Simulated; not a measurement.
**Ga2Si: a trial structure relaxed**

Aim: relax Ga2Si from this start, cubic Laves (C15) type (Fd-3m, No. 227), and see where it ends.

Program: an electronic-structure code. Level of theory: DFT r2SCAN, scalar-relativistic, plane waves, PAW. These are calculated values, not measurements.

## Step 1: The system as given

It takes space group Fd-3m (No. 227, cubic). The conventional cell has a = 7.391 Å, b = 7.391 Å, c = 7.391 Å, α = 90.00°, β = 90.00°, γ = 90.00°. Ga (site symmetry -3m) is surrounded by 6 Ga at 2.61 Å and 6 Si at 3.06 Å. Si (site symmetry -43m) has 12 Ga at 3.06 Å as nearest neighbours.

Coordinates:

```
Ga Si
1.0
     0.00000    3.69569    3.69569
     3.69569    0.00000    3.69569
     3.69569    3.69569    0.00000
Ga Si
4 2
Direct
  0.62500 0.62500 0.62500
  0.12500 0.62500 0.62500
  0.62500 0.62500 0.12500
  0.62500 0.12500 0.62500
  0.00000 0.00000 0.00000
  0.25000 0.25000 0.25000
```

## Step 2: Quick check of gap, pressure and forces

The input, input.yaml:

```yaml
crystal:
  lattice:
    - [0.0, 3.6956862737, 3.6956862737]
    - [3.6956862737, 0.0, 3.6956862737]
    - [3.6956862737, 3.6956862737, 0.0]
  atoms:
    - { symbol: Ga, position: [0.625, 0.625, 0.625] }
    - { symbol: Ga, position: [0.125, 0.625, 0.625] }
    - { symbol: Ga, position: [0.625, 0.625, 0.125] }
    - { symbol: Ga, position: [0.625, 0.125, 0.625] }
    - { symbol: Si, position: [0.0, 0.0, 0.0] }
    - { symbol: Si, position: [0.25, 0.25, 0.25] }
basis:
  ecutwfc: 500
kpoints:
  mp_grid: { grid: [4, 4, 4] }
hamiltonian:
  xc: r2scan
scf:
  occupations: { method: gaussian, width: 0.1 }
  lower_state_search: "off"
output:
  forces: true
  stress: true
  eigenvalues: true
```

Launch:

```sh
$ dft run input.yaml --threads 1 --pin off --max-ram 2560MiB --backend cpu --events-out ev --progress --plain --runs-dir out
```

The log of the run (excerpt; [...] marks lines left out):

```text
Warning: RAYON_NUM_THREADS=1 ignored (pool sized by the plan → 1); use --threads N
[...]
Pseudopotentials: kind: paw
Pseudopotential: Ga, paw, valence charge 13, recommended cutoff 500 eV (meta_gga), Ga.paw
Pseudopotential: Si, paw, valence charge 4, recommended cutoff 500 eV (meta_gga), Si.paw
Functional definition: r2SCAN
[...]
Crystal: 6 atoms, lattice volume = 100.952 Å³
Basis set: ecut = 500 eV, 2637 PW (Γ), exchange–correlation on 160×160×160 points (64 copies of the dense FFT grid, shifted against one another)
Bands: 36, of which v1, the nominal top of the filled ones, is band 30 counted from 1 (29 counted from 0)
Symmetry: 48 space group operations
Space group: Fd-3m (ITA 227), of the structure as read, at distance tolerance 4.7e-5 Å
k-points: 8 of 64
[...]
SCF iter   1: F=-16435.223314 eV  HF=-16435.309623 eV  |F-HF|=8.63e-2  |Δ(HF+E_count)|=         —  Δρ=1.15e-2  dr2=9.76e-2  dr2_τ=6.72e-3  ethr=1.77e-3  ⟨swp⟩=5.8  Hψ=1107  notcnv=0
[...]
SCF iter   8: F=-16435.305933 eV  HF=-16435.305933 eV  |F-HF|=4.46e-9  |Δ(HF+E_count)|=   2.61e-8  Δρ=1.60e-6  dr2=6.73e-9  dr2_τ=2.44e-11  ethr=1.67e-10  ⟨swp⟩=6.9  Hψ=1115  notcnv=0
[...]
SCF converged after 8 iterations
Free energy (F): -16435.305933 eV
[...]
E sigma→0 (E₀):  -16435.287827 eV
Entropy (-TS):   -0.036213 eV (-6.036 meV/atom)
Fermi energy:    10.434148 eV
[...]
--- Forces (eV/Å), atoms counted from 1 ---
  atom   1  Ga     0.00000000    -0.00000000     0.00000000
  atom   2  Ga     0.00000000    -0.00000000     0.00000000
  atom   3  Ga     0.00000000    -0.00000000     0.00000000
  atom   4  Ga     0.00000000    -0.00000000     0.00000000
  atom   5  Si     0.00000000     0.00000000     0.00000000
  atom   6  Si     0.00000000    -0.00000000     0.00000000
[...]
--- Stress (GPa, compression-positive) ---
        4.637777      -0.000000      -0.000000
       -0.000000       4.637777      -0.000000
       -0.000000      -0.000000       4.637777
  P = ⅓ Tr σ = 4.6378 GPa (46.378 kbar)
--- Band table (eV; the first three rows and the last of 8) ---
[...]
```

Run time: 12 s. Hardware: 1 thread of Arm Neoverse N1, shared host; peak memory 0.62 GiB.

From the probe: pressure 4.6 GPa, largest force 0.00 eV/Å, gap on this mesh none (metal). With stress or forces this large, a rough relaxation on a coarse mesh goes ahead of the careful one.

## Step 3: Coarse relaxation

input.yaml: that of step 2 with these lines changed.

```diff
@@ -25 +25,6 @@
   eigenvalues: true
+relax:
+  adjacent_minimum: "off"
+  f_tol: 0.04
+  max_steps: 70
+  cell: { stress_tol: 0.4 }
```

Launch:

```sh
$ dft run input.yaml --threads 1 --pin off --max-ram 2560MiB --backend cpu --events-out ev --progress --plain --runs-dir out
```

The log of the run:

```text
Warning: RAYON_NUM_THREADS=1 ignored (pool sized by the plan → 1); use --threads N
Engine: dft, aarch64-unknown-linux-gnu
[... 4 set-up lines as earlier in the session ...]
  parameter k0 = 0.174
  parameter k1 = 0.065
  parameter a1 = 4.9479
  exchange = r2scan_x(k0 = k0, k1 = k1, a1 = a1)
  correlation = r2scan_c
Crystal: 6 atoms, lattice volume = 100.952 Å³
Basis set: ecut = 500 eV, 2637 PW (Γ), exchange–correlation on 160×160×160 points (64 copies of the dense FFT grid, shifted against one another)
Bands: 36, of which v1, the nominal top of the filled ones, is band 30 counted from 1 (29 counted from 0)
[... 2 set-up lines as earlier in the session ...]
k-points: 8 of 64
Non-local potential: Ga, projectors of the file, l = 0: 2, l = 1: 2, l = 2: 3, l = 3: 1
Non-local potential: Si, projectors of the file, l = 0: 2, l = 1: 2, l = 2: 2
PAW form: soft (Blöchl's): semilocal exchange-correlation on the pseudo side does not see the compensation charge
PAW frozen core: Ga, regenerated for the run's functional (the file was generated under x = pbe(κ = 0.804, μ = 0.2195149727645171), c = pbe(β = 0.06672455060314922))
PAW frozen core: Si, regenerated for the run's functional (the file was generated under x = pbe(κ = 0.804, μ = 0.2195149727645171), c = pbe(β = 0.06672455060314922))
PAW one-centre angular grid: Ga, 590 points (default); XC on 160 Gauss nodes
PAW one-centre angular grid: Si, 302 points (default); XC on 160 Gauss nodes
Initial density: superposition of atomic densities (neutral atoms: chi_scale 0, normalization atom), corrected by the library's trained network
Initial wavefunctions: pseudopotential atomic-orbital guess
Functional: x = r2scan, c = r2scan; τ floored in thin density (d = 2e-4 eV/Å³)
SCF iter   1: F=-16435.223303 eV  HF=-16435.309622 eV  |F-HF|=8.63e-2  |Δ(HF+E_count)|=         —  Δρ=1.15e-2  dr2=9.76e-2  dr2_τ=6.72e-3  ethr=1.77e-3  ⟨swp⟩=5.8  Hψ=1107  notcnv=0
preconditioner: auto → Kerker (q_TF=auto, 2.502 Å⁻¹)  [metal: Δε(μ)=0.089 eV  Ē_g=14.730 eV  σ=0.100 eV  W_gap=0.41  n_scr=26 (ndim 8)  ℏωp=28.6 eV  f_vac=0.000  D(μ)=7.75/eV (n_scr^D=88)]
SCF iter   2: F=-16435.300814 eV  HF=-16435.311546 eV  |F-HF|=1.07e-2  |Δ(HF+E_count)|=   1.92e-3  Δρ=3.41e-3  dr2=1.06e-2  dr2_τ=1.35e-4  ethr=1.63e-4  ⟨swp⟩=2.0  Hψ=661  notcnv=0  defer=11
SCF iter   3: F=-16435.303802 eV  HF=-16435.307772 eV  |F-HF|=3.97e-3  |Δ(HF+E_count)|=   3.77e-3  Δρ=2.80e-3  dr2=6.05e-3  dr2_τ=2.08e-5  ethr=1.76e-5  ⟨swp⟩=2.0  Hψ=469  notcnv=0  defer=11
SCF iter   4: F=-16435.305881 eV  HF=-16435.305849 eV  |F-HF|=3.24e-5  |Δ(HF+E_count)|=   1.92e-3  Δρ=3.11e-4  dr2=1.06e-4  dr2_τ=6.88e-7  ethr=1.01e-5  ⟨swp⟩=2.0  Hψ=385  notcnv=0  defer=11
SCF iter   5: F=-16435.305932 eV  HF=-16435.305930 eV  |F-HF|=1.33e-6  |Δ(HF+E_count)|=   8.17e-5  Δρ=9.01e-5  dr2=7.16e-6  dr2_τ=1.66e-7  ethr=1.77e-7  ⟨swp⟩=2.0  Hψ=555  notcnv=0  defer=11
SCF iter   6: F=-16435.305933 eV  HF=-16435.305933 eV  |F-HF|=1.19e-7  |Δ(HF+E_count)|=   2.32e-6  Δρ=3.09e-5  dr2=1.19e-6  dr2_τ=3.82e-9  ethr=1.19e-8  ⟨swp⟩=2.0  Hψ=361  notcnv=0  defer=11
SCF iter   7: F=-16435.305933 eV  HF=-16435.305933 eV  |F-HF|=1.34e-7  |Δ(HF+E_count)|=   5.37e-7  Δρ=8.93e-6  dr2=1.66e-7  dr2_τ=2.37e-10  ethr=1.99e-9  ⟨swp⟩=2.0  Hψ=517  notcnv=0  defer=11
SCF iter   8: F=-16435.305933 eV  HF=-16435.305933 eV  |F-HF|=4.46e-9  |Δ(HF+E_count)|=   2.62e-8  Δρ=1.60e-6  dr2=6.75e-9  dr2_τ=2.44e-11  ethr=1.67e-10  ⟨swp⟩=6.9  Hψ=1115  notcnv=0
SCF 1 converged in 8 iterations: F = -16435.305933 eV  dr2 = 6.75e-9
relax step   1: F+E_penalty+E_count = -16435.30593319 eV  Δ(F+E_penalty+E_count) = +0.000e0 eV  max|allowed force component| = 3.277e-18 eV/Å  Δτ_max = 0.0000 Å  P = +4.638 GPa  Ω = 100.952 Å³  (8 SCF iters, dr2 threshold 1.00e-7 eV, accepted)
Crystal: 6 atoms, lattice volume = 106.647 Å³
Basis set: ecut = 500 eV, 2733 PW (Γ), exchange–correlation on 160×160×160 points (64 copies of the dense FFT grid, shifted against one another)
Initial density: handed on by an earlier stage of this run
Initial wavefunctions: those handed on with the density
iter 1 solved again at ethr=9.15e-6 eV; its pass at ethr=3.10e-3 eV (dr2=5.49e-3 eV) is discarded
SCF iter   1: F=-16435.389675 eV  HF=-16435.297497 eV  |F-HF|=9.22e-2  |Δ(HF+E_count)|=         —  Δρ=1.85e-3  dr2=5.54e-3  dr2_τ=1.55e-2  ethr=9.15e-6  ⟨swp⟩=2.1  Hψ=1707  notcnv=0
preconditioner: auto → Resta (q_TF=auto, 2.479 Å⁻¹)  ε∞=4.8  [insulator: Δε(μ)=0.159 eV  Ē_g=14.305 eV  σ=0.100 eV  W_gap=0.62  n_scr=26 (ndim 8)  ℏωp=27.9 eV  f_vac=0.000  D(μ)=8.42/eV (n_scr^D=112)  ε∞_Penn≈4.8]
SCF iter   2: F=-16435.395799 eV  HF=-16435.396931 eV  |F-HF|=1.13e-3  |Δ(HF+E_count)|=   9.94e-2  Δρ=1.25e-3  dr2=2.42e-3  dr2_τ=3.56e-5  ethr=9.15e-6  ⟨swp⟩=2.4  Hψ=614  notcnv=0
SCF iter   3: F=-16435.396650 eV  HF=-16435.396717 eV  |F-HF|=6.70e-5  |Δ(HF+E_count)|=   2.14e-4  Δρ=8.27e-4  dr2=6.77e-4  dr2_τ=4.03e-6  ethr=4.03e-6  ⟨swp⟩=1.5  Hψ=328  notcnv=0
SCF iter   4: F=-16435.396785 eV  HF=-16435.396883 eV  |F-HF|=9.88e-5  |Δ(HF+E_count)|=   1.66e-4  Δρ=2.01e-4  dr2=5.42e-5  dr2_τ=8.66e-7  ethr=1.13e-6  ⟨swp⟩=2.0  Hψ=562  notcnv=0
SCF iter   5: F=-16435.396834 eV  HF=-16435.396870 eV  |F-HF|=3.58e-5  |Δ(HF+E_count)|=   1.35e-5  Δρ=1.33e-4  dr2=4.95e-5  dr2_τ=1.94e-7  ethr=9.03e-8  ⟨swp⟩=2.1  Hψ=531  notcnv=0
SCF iter   6: F=-16435.396862 eV  HF=-16435.396862 eV  |F-HF|=3.64e-8  |Δ(HF+E_count)|=   7.69e-6  Δρ=2.15e-5  dr2=6.60e-7  dr2_τ=4.71e-9  ethr=8.24e-8  ⟨swp⟩=2.0  Hψ=359  notcnv=0
SCF iter   7: F=-16435.396862 eV  HF=-16435.396862 eV  |F-HF|=1.20e-7  |Δ(HF+E_count)|=   2.71e-7  Δρ=1.18e-5  dr2=2.94e-7  dr2_τ=1.33e-9  ethr=1.00e-9  ⟨swp⟩=5.6  Hψ=1254  notcnv=0
SCF 2 converged in 7 iterations: F = -16435.396862 eV  dr2 = 2.94e-7
relax step   2: F+E_penalty+E_count = -16435.39686234 eV  Δ(F+E_penalty+E_count) = -9.093e-2 eV  max|allowed force component| = 6.014e-17 eV/Å  Δτ_max = 0.0000 Å  P = +0.774 GPa  Ω = 106.647 Å³  energy of the carried Pulay correction = -1.813e-3 eV  (7 SCF iters, dr2 threshold 6.00e-7 eV, accepted)
Crystal: 6 atoms, lattice volume = 107.866 Å³
iter 1 solved again at ethr=6.91e-7 eV; its pass at ethr=3.10e-3 eV (dr2=4.14e-4 eV) is discarded
SCF iter   1: F=-16435.399497 eV  HF=-16435.396025 eV  |F-HF|=3.47e-3  |Δ(HF+E_count)|=         —  Δρ=3.49e-4  dr2=1.99e-4  dr2_τ=6.31e-4  ethr=6.91e-7  ⟨swp⟩=2.0  Hψ=1447  notcnv=0
preconditioner: auto → Resta (q_TF=auto, 2.474 Å⁻¹)  ε∞=4.8  [insulator: Δε(μ)=0.135 eV  Ē_g=14.242 eV  σ=0.100 eV  W_gap=0.54  n_scr=26 (ndim 8)  ℏωp=27.7 eV  f_vac=0.000  D(μ)=8.29/eV (n_scr^D=112)  ε∞_Penn≈4.8]
SCF iter   2: F=-16435.399716 eV  HF=-16435.399751 eV  |F-HF|=3.49e-5  |Δ(HF+E_count)|=   3.73e-3  Δρ=2.56e-4  dr2=8.93e-5  dr2_τ=1.27e-6  ethr=3.32e-7  ⟨swp⟩=2.4  Hψ=542  notcnv=0
SCF iter   3: F=-16435.399747 eV  HF=-16435.399746 eV  |F-HF|=1.37e-6  |Δ(HF+E_count)|=   5.28e-6  Δρ=1.68e-4  dr2=2.40e-5  dr2_τ=1.71e-7  ethr=1.49e-7  ⟨swp⟩=2.0  Hψ=335  notcnv=0
SCF iter   4: F=-16435.399750 eV  HF=-16435.399755 eV  |F-HF|=4.71e-6  |Δ(HF+E_count)|=   9.13e-6  Δρ=4.28e-5  dr2=2.33e-6  dr2_τ=4.08e-8  ethr=4.00e-8  ⟨swp⟩=2.0  Hψ=531  notcnv=0
SCF iter   5: F=-16435.399752 eV  HF=-16435.399754 eV  |F-HF|=1.52e-6  |Δ(HF+E_count)|=   1.14e-6  Δρ=2.57e-5  dr2=2.05e-6  dr2_τ=7.86e-9  ethr=1.00e-9  ⟨swp⟩=7.2  Hψ=1537  notcnv=0
SCF iter   6: F=-16435.399753 eV  HF=-16435.399753 eV  |F-HF|=5.41e-9  |Δ(HF+E_count)|=   3.36e-7  Δρ=4.35e-6  dr2=2.38e-8  dr2_τ=1.76e-10  ethr=1.00e-9  ⟨swp⟩=3.1  Hψ=1136  notcnv=0
SCF 3 converged in 6 iterations: F = -16435.399753 eV  dr2 = 2.38e-8
relax step   3: F+E_penalty+E_count = -16435.39975332 eV  Δ(F+E_penalty+E_count) = -2.891e-3 eV  max|allowed force component| = 6.014e-17 eV/Å  Δτ_max = 0.0000 Å  P = +0.093 GPa  Ω = 107.866 Å³  energy of the carried Pulay correction = -2.188e-3 eV  (6 SCF iters, dr2 threshold 6.00e-7 eV, accepted)
Initial wavefunctions: pseudopotential atomic-orbital guess (no wavefunctions were taken with the density)
iter 1 solved again at ethr=4.88e-8 eV; its pass at ethr=3.10e-3 eV (dr2=2.93e-5 eV) is discarded
SCF iter   1: F=-16435.402392 eV  HF=-16435.401730 eV  |F-HF|=6.62e-4  |Δ(HF+E_count)|=         —  Δρ=2.61e-4  dr2=5.12e-6  dr2_τ=2.00e-6  ethr=4.88e-8  ⟨swp⟩=3.6  Hψ=1979  notcnv=0
preconditioner: auto → Resta (q_TF=auto, 2.474 Å⁻¹)  ε∞=4.8  [insulator: Δε(μ)=0.137 eV  Ē_g=14.238 eV  σ=0.100 eV  W_gap=0.54  n_scr=26 (ndim 8)  ℏωp=27.7 eV  f_vac=0.000  D(μ)=8.23/eV (n_scr^D=88)  ε∞_Penn≈4.8]
SCF iter   2: F=-16435.402387 eV  HF=-16435.402206 eV  |F-HF|=1.81e-4  |Δ(HF+E_count)|=   4.76e-4  Δρ=1.49e-4  dr2=4.10e-6  dr2_τ=2.02e-6  ethr=8.53e-9  ⟨swp⟩=2.0  Hψ=531  notcnv=0
SCF iter   3: F=-16435.402388 eV  HF=-16435.402380 eV  |F-HF|=7.70e-6  |Δ(HF+E_count)|=   1.74e-4  Δρ=3.01e-5  dr2=1.79e-7  dr2_τ=1.00e-7  ethr=6.83e-9  ⟨swp⟩=2.0  Hψ=531  notcnv=0
SCF iter   4: F=-16435.402388 eV  HF=-16435.402388 eV  |F-HF|=2.08e-7  |Δ(HF+E_count)|=   7.92e-6  Δρ=7.29e-6  dr2=3.05e-8  dr2_τ=2.68e-9  ethr=2.98e-10  ⟨swp⟩=2.0  Hψ=532  notcnv=0
SCF iter   5: F=-16435.402389 eV  HF=-16435.402388 eV  |F-HF|=7.17e-10  |Δ(HF+E_count)|=   2.20e-7  Δρ=2.98e-6  dr2=1.06e-8  dr2_τ=2.10e-10  ethr=5.08e-11  ⟨swp⟩=2.0  Hψ=531  notcnv=0
SCF iter   6: F=-16435.402389 eV  HF=-16435.402389 eV  |F-HF|=1.78e-9  |Δ(HF+E_count)|=   2.91e-9  Δρ=1.37e-6  dr2=2.13e-9  dr2_τ=3.71e-11  ethr=6.40e-12  ⟨swp⟩=4.0  Hψ=978  notcnv=0
SCF 4 converged in 6 iterations: F = -16435.402389 eV  dr2 = 2.13e-9
relax step   4: F+E_penalty+E_count = -16435.40238850 eV  Δ(F+E_penalty+E_count) = -2.635e-3 eV  max|allowed force component| = 6.014e-17 eV/Å  Δτ_max = 0.0000 Å  P = +0.111 GPa  Ω = 107.866 Å³  stress off target by 1.11e-1 GPa  SCF on the basis re-selected at this cell (its energy is not comparable with the rows above)  (6 SCF iters)
basis re-selected at this cell: Δ(F+E_penalty+E_count) = -2.635e-3 eV, ΔP = +0.019 GPa vs the last step (what re-selecting the basis moved, of the pressure what is left beyond the Pulay correction that the steps carried, after the strain that the cell walked since its last selection, with what the two solves' SCF thresholds leave and, on support functions, any second-order correction that the steps lacked; it is no measure of the basis error at this ecutwfc). This SCF's stress stands 1.11e-1 GPa from its target on what of the cell is left free (relax.cell.stress_tol is 4.00e-1 GPa) and its largest allowed force component is 6.01e-17 eV/Å (relax.f_tol is 4.00e-2 eV/Å): within both
SCF converged after 6 iterations
Free energy (F): -16435.402389 eV
Harris-Foulkes:  -16435.402389 eV  (|F-HF|=1.78e-9)
Internal energy: -16435.361232 eV  (E = F + TS)
E sigma→0 (E₀):  -16435.381810 eV
Entropy (-TS):   -0.041156 eV (-6.859 meV/atom)
Fermi energy:    9.524166 eV
--- Per-component energies (eV) ---
  E_band       = -149.174973
  E_kinetic    = 532.878746
  E_local      = -8407.994828  (includes V_loc(G=0)·N_el)
  E_nonlocal   = 1748.677910
  E_hartree    = 3989.476588
  E_xc         = -351.564744
  E_vxc        = -338.569669  (∫ρ·V_xc dr)
  E_paw        = -9040.064167  (= ΣΔE_a)
  E_vpaw       = -1681.187644  (= ΣTr[D̂ρ^β])
  E_aug_tail   = -0.000133  (compensation charges beyond the density's cutoff)
  E_vtau       = 18.068055  (kinetic-family band-sum trace: ∫τ·v_τ [+ j·A + Jᵃ·Aᵃ] dr)
  E_ewald      = -4904.005459
  E_core_change = -2.765145  (= ΣΔE_core)
  E_smearing   = -0.041156  (= −TS)
  E_closure    = 0.000000  (closes the sum)
  Σ components = -16435.402389   (vs F -16435.402389, Δ=0.00e0)
--- Forces (eV/Å), atoms counted from 1 ---
  atom   1  Ga     0.00000000    -0.00000000     0.00000000
  atom   2  Ga     0.00000000     0.00000000     0.00000000
  atom   3  Ga     0.00000000     0.00000000    -0.00000000
  atom   4  Ga     0.00000000    -0.00000000     0.00000000
  atom   5  Si    -0.00000000    -0.00000000    -0.00000000
  atom   6  Si     0.00000000     0.00000000     0.00000000
  max |Σ_I F_I| component: 2.31e-18 eV/Å
--- Stress (GPa, compression-positive) ---
        0.111459      -0.000000      -0.000000
       -0.000000       0.111459      -0.000000
       -0.000000      -0.000000       0.111459
  P = ⅓ Tr σ = 0.1115 GPa (1.115 kbar)
--- Band table (eV; the first three rows and the last of 8) ---
  k-point 0: bands = ["-6.5266", "-6.2905", "-6.2905", "-6.2905", "-6.2403", "-6.2403", "-6.0708", "-6.0708", "-6.0708", "-5.8665", "-5.8665", "-5.8665", "-5.8461", "-5.8461", "-5.8040", "-5.8040", "-5.8040", "-5.6447", "-5.6447", "-5.6447", "-3.0501", "3.6651", "3.9973", "5.7564", "5.8267", "5.8267", "5.8267", "6.0927", "6.0927", "6.0927", "8.5524", "8.5524", "8.5524", "9.0097", "9.0097", "15.4942"]
  k-point 1: bands = ["-6.4589", "-6.2691", "-6.2576", "-6.2576", "-6.1867", "-6.1867", "-6.0705", "-6.0423", "-6.0423", "-5.8951", "-5.8951", "-5.8853", "-5.8672", "-5.8554", "-5.8554", "-5.8098", "-5.8098", "-5.7253", "-5.7253", "-5.6447", "-2.5374", "1.5812", "3.3561", "4.5517", "5.0857", "5.0857", "6.4568", "6.5085", "6.5085", "7.9146", "7.9146", "10.1718", "10.5659", "11.9293", "11.9293", "12.7910"]
  k-point 2: bands = ["-6.3915", "-6.2436", "-6.2436", "-6.1988", "-6.0698", "-6.0393", "-6.0393", "-6.0166", "-6.0063", "-6.0063", "-5.9563", "-5.9563", "-5.8985", "-5.8985", "-5.8680", "-5.8453", "-5.8453", "-5.7922", "-5.7922", "-5.6448", "-1.1179", "-0.8329", "3.4484", "3.5990", "5.0923", "5.0923", "5.4996", "5.4996", "8.6567", "9.7466", "10.5715", "10.5715", "10.8891", "10.8891", "13.0851", "15.0232"]
  k-point 7: bands = ["-6.2170", "-6.2170", "-6.2095", "-6.2095", "-6.0620", "-6.0620", "-6.0619", "-6.0619", "-5.9819", "-5.9819", "-5.9529", "-5.9529", "-5.9217", "-5.9217", "-5.8698", "-5.8698", "-5.8177", "-5.8177", "-5.7876", "-5.7876", "0.1706", "0.1706", "0.6449", "0.6449", "5.7667", "5.7667", "6.3752", "6.3752", "11.1667", "11.1667", "11.3733", "11.3733", "11.5222", "11.5222", "11.8565", "11.8565"]
--- Relaxed structure (3 steps of the walk, 3 accepted, 1 SCFs on fresh bases) ---
  F+E_penalty+E_count = -16435.40238850 eV   max|allowed force component| = 6.014e-17 eV/Å   (the final SCF, on the basis selected at the relaxed cell)
  cell:  # Å, volume = 107.8661 Å³
    - [9.681206862501623e-34, 3.778200106238858, 3.778200106238858]
    - [3.778200106238858, 4.617680904811629e-34, 3.778200106238858]
    - [3.778200106238858, 3.778200106238858, 1.0509204817847153e-34]
  atoms:
    - { symbol: Ga, position: [0.625, 0.625, 0.625] }
    - { symbol: Ga, position: [0.125, 0.625, 0.625] }
    - { symbol: Ga, position: [0.625, 0.625, 0.125] }
    - { symbol: Ga, position: [0.625, 0.125, 0.625] }
    - { symbol: Si, position: [-9.945836884283121e-34, 1.1046139844436738e-33, 1.897390526504139e-34] }
    - { symbol: Si, position: [0.25000000000000006, 0.25000000000000006, 0.25000000000000006] }
```

Wall time 47 s (1 thread of Arm Neoverse N1, shared host); peak memory 0.64 GiB.

Relaxation path:

```
step  energy from step 1 (eV/cell)  largest force component (eV/Å)  pressure (GPa)  volume (Å³)
   1                        0.0000                          0.0000            4.64       100.95
   2                       -0.0909                          0.0000            0.77       106.65
   3                       -0.0938                          0.0000            0.09       107.87
   4                       -0.0965                          0.0000            0.11       107.87
```

Step 1 is the start. Step 4 repeats the geometry before it on a plane-wave basis chosen anew for that cell, so its energy need not be comparable with the rows above.

Lengths and angles in the start's conventional setting:

|  | before | after | change |
| --- | --- | --- | --- |
| a (Å) | 7.391 | 7.556 | +2.2 % |
| b (Å) | 7.391 | 7.556 | +2.2 % |
| c (Å) | 7.391 | 7.556 | +2.2 % |
| volume (Å³/atom) | 16.83 | 17.98 | +6.8 % |
| shortest distance (Å) | 2.613 | 2.672 | +2.2 % |
| space group (0.01 Å) | Fd-3m | Fd-3m | same |

Forces and stress were held to the start's 48 operations: a distortion of lower symmetry was not tested.

(Part 1 of 2 ends here.)
